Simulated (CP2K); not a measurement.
**CH3InS (SMILES [CH2]1[S][InH]1): a first try and a second**

Aim: energy and gradient of CH3InS at GFN0-xTB.

The results are computed with CP2K 2026.2.

### 1 The system as given

CH3InS: 6 atoms, total charge 0, spin state singlet. As SMILES, `[CH2]1[S][InH]1`. The shape comes from GFN2-xTB, which is rough for such elements, and wasn't checked as a minimum.

Bond lengths: C1–In3 2.170 Å, S2–In3 2.365 Å, C1–H4 1.085 Å, C1–H5 1.085 Å, In3–H6 1.756 Å. Angles: C1–In3–S2 52.0°, C1–In3–H6 157.0°, S2–In3–H6 151.0°, In3–C1–H4 122.7°, In3–C1–H5 122.8°, H4–C1–H5 112.6°. A long bond or contact: C1–S2 1.995 Å.

### 2 First attempt

molecule.inp reads:

```
&GLOBAL
  PROJECT molecule
  RUN_TYPE ENERGY_FORCE
  PRINT_LEVEL MEDIUM
&END GLOBAL

&FORCE_EVAL
  METHOD Quickstep
  &DFT
    &QS
      METHOD PM7
      EPS_DEFAULT 1.0E-10
      &XTB
        GFN_TYPE 0
        CHECK_ATOMIC_CHARGES F
      &END XTB
    &END QS
    &POISSON
      PERIODIC NONE
      POISSON_SOLVER ANALYTIC
    &END POISSON
    &SCF
      SCF_GUESS ATOMIC
      EPS_SCF 1.0E-07
      MAX_SCF 150
      ADDED_MOS 8
      &DIAGONALIZATION
        ALGORITHM STANDARD
      &END DIAGONALIZATION
      &MIXING
        METHOD DIRECT_P_MIXING
        ALPHA 0.4
      &END MIXING
      &SMEAR ON
        METHOD FERMI_DIRAC
        ELECTRONIC_TEMPERATURE [K] 300
      &END SMEAR
    &END SCF
    &PRINT
      &MOMENTS
        PERIODIC F
        REFERENCE COM
        MAX_MOMENT 1
      &END MOMENTS
      &MO ON
        ENERGIES T
        OCCUPATION_NUMBERS T
        NDIGITS 6
        &EACH
          QS_SCF 0
        &END EACH
        ADD_LAST NUMERIC
      &END MO
      &HIRSHFELD OFF
      &END HIRSHFELD
    &END PRINT
  &END DFT
  &SUBSYS
    &CELL
      ABC 10.9 11.4 11.3
      PERIODIC NONE
    &END CELL
    &COORD
      C      5.258130     4.827875     4.955495
      S      4.019850     6.374575     4.720035
      In     5.884340     6.513985     6.168795
      H      5.699650     4.604015     3.990325
      H      4.685310     3.997455     5.355065
      H      6.880150     7.402545     7.309675
    &END COORD
  &END SUBSYS
  &PRINT
    &FORCES ON
    &END FORCES
  &END PRINT
&END FORCE_EVAL
```

Started as:

```console
$ OMP_NUM_THREADS=1 cp2k.psmp -i molecule.inp > molecule.out 2>&1
```

Log:

```text
*******************************************************************************
 *   ___                                                                       *
 *  /   \                                                                      *
 * [ABORT]                                                                     *
 *  \___/                    invalid value for enumeration:PM7                 *
 *    |                                                                        *
 *  O/|                                                                        *
 * /| |                                                                        *
 * / \                                     input/input_enumeration_types.F:215 *
 *******************************************************************************

 ===== Routine Calling Stack =====

            6 val_create_parsing
            5 section_vals_parse
            4 section_vals_parse
            3 section_vals_parse
            2 section_vals_parse
            1 read_input

Program received signal SIGABRT: Process abort signal.

Backtrace for this error:
#0  0x58e360bcf957 in ???
#1  0x58e381484cac in __pthread_kill_implementation
#2  0x58e38142bfb7 in raise
#3  0x58e381415d37 in abort
#4  0x58e3612a2d83 in ???
#5  0x58e3612a4297 in ???
#6  0x58e3612a4497 in ???
#7  0x58e36140226f in ???
#8  0x58e36141183b in ???
#9  0x58e36141367b in ???
#10  0x58e3614138f7 in ???
#11  0x58e3614138f7 in ???
#12  0x58e3614138f7 in ???
#13  0x58e360ce9807 in ???
#14  0x58e361554e8b in ???
#15  0x58e361559d0b in ???
#16  0x58e360c70db3 in ???
#17  0x58e360c6ef13 in ???
#18  0x58e381416573 in __libc_start_call_main
#19  0x58e381416657 in __libc_start_main_impl
#20  0x58e360c6f06f in ???
#21  0xffffffffffffffff in ???
```

Run time: 0.22 s. Hardware: 1 thread of Arm Neoverse V1, shared host.

### 3 Reading the log

The input was rejected.

The log says `\___/                    invalid value for enumeration:PM7`. What is wrong: the keyword for the method is given a word that it doesn't take. 

### 4 Try two

job.inp reads:

```
&global
  project job
  run_type ENERGY_FORCE
  print_level MEDIUM
&end global
&force_eval
  method QUICKSTEP
  &dft
    &qs
      method XTB
      eps_default 1.0E-10
      &xtb
        gfn_type 0
        check_atomic_charges F
      &end xtb
    &end qs
    &poisson
      periodic NONE
      poisson_solver ANALYTIC
    &end poisson
    &scf
      scf_guess ATOMIC
      eps_scf 1.0E-09
      max_scf 150
      added_mos 8
      &diagonalization
        algorithm STANDARD
      &end diagonalization
      &mixing
        method DIRECT_P_MIXING
        alpha 0.4
      &end mixing
      &smear ON
        method FERMI_DIRAC
        electronic_temperature [K] 300
      &end smear
    &end scf
    &print
      &moments
        periodic F
        reference COM
        max_moment 1
      &end moments
      &mo ON
        energies T
        occupation_numbers T
        ndigits 6
        &each
          qs_scf 0
        &end each
        add_last NUMERIC
      &end mo
      &hirshfeld OFF
      &end hirshfeld
    &end print
  &end dft
  &subsys
    &cell
      abc 10.9 11.4 11.3
      periodic NONE
    &end cell
    &coord
      C      5.258130     4.827875     4.955495
      S      4.019850     6.374575     4.720035
      In     5.884340     6.513985     6.168795
      H      5.699650     4.604015     3.990325
      H      4.685310     3.997455     5.355065
      H      6.880150     7.402545     7.309675
    &end coord
  &end subsys
  &print
    &forces ON
    &end forces
  &end print
&end force_eval
```

Started as:

```console
$ OMP_NUM_THREADS=1 cp2k.psmp job.inp > job.out
```

Log:

```text
CP2K| version string:                                       CP2K version 2026.2
[...]
 GLOBAL| Method name                                                        CP2K
[...]
 GLOBAL| Run type                                                   ENERGY_FORCE
[...]
                             - Atoms:                                          6
[...]
                             - Spherical basis functions:                     28
[...]
 Number of electrons:                                                         16
[...]
  Fermi energy:                                                -0.35241400016051
[...]
 TB_DIPOLE| Moment [Debye]          5.27722731       1.43545635       4.55532483
 TB_DIPOLE| Derivative [a.u.]       0.00000000       0.00000000       0.00000000
[...]
 ENERGY| Total FORCE_EVAL ( QS ) energy [hartree]             -8.265880237461177
 FORCES| Atomic forces [hartree/bohr]
 FORCES|   Atom     x               y               z               |f|
 FORCES|      1  4.86109344E-03  4.15674093E-03  5.62409408E-03   8.51699236E-03
 FORCES|      2 -1.61078568E-03 -4.73999052E-03 -3.25564280E-03   5.97171254E-03
 FORCES|      3  8.80126504E-03  7.02824268E-03  9.73171168E-03   1.48850487E-02
 FORCES|      4 -4.01595681E-03 -1.23950195E-03 -2.10783972E-03   4.70183608E-03
 FORCES|      5 -2.74759890E-03 -2.89022131E-04 -3.82717571E-03   4.72018087E-03
 FORCES|      6 -5.28801709E-03 -4.91646901E-03 -6.16514753E-03   9.49441079E-03
 FORCES| Sum     2.42861287E-17  6.93889390E-17 -2.29850861E-16
 FORCES| Total atomic force                                       2.41321485E-16
[...]
```

It took 0.26 s on 1 thread of Arm Neoverse V1, shared host.

### 5 Outcome

Level: GFN0-xTB.

| quantity | value |
| --- | --- |
| total energy | -8.26588 Eh |
| dipole moment (from atomic charges alone) | 7.12 D |
| HOMO energy | -10.68 eV |
| LUMO energy | -8.69 eV |
| HOMO–LUMO gap | 1.98 eV |
| dispersion energy | -2.93 kJ/mol |
| largest force on an atom | 0.765 eV/Å |

What this shows: Mulliken charges run from -0.63 on S2 to +1.07 on In3. The largest force is 0.77 eV/Å: the shape isn't a stationary point for this species at this level.
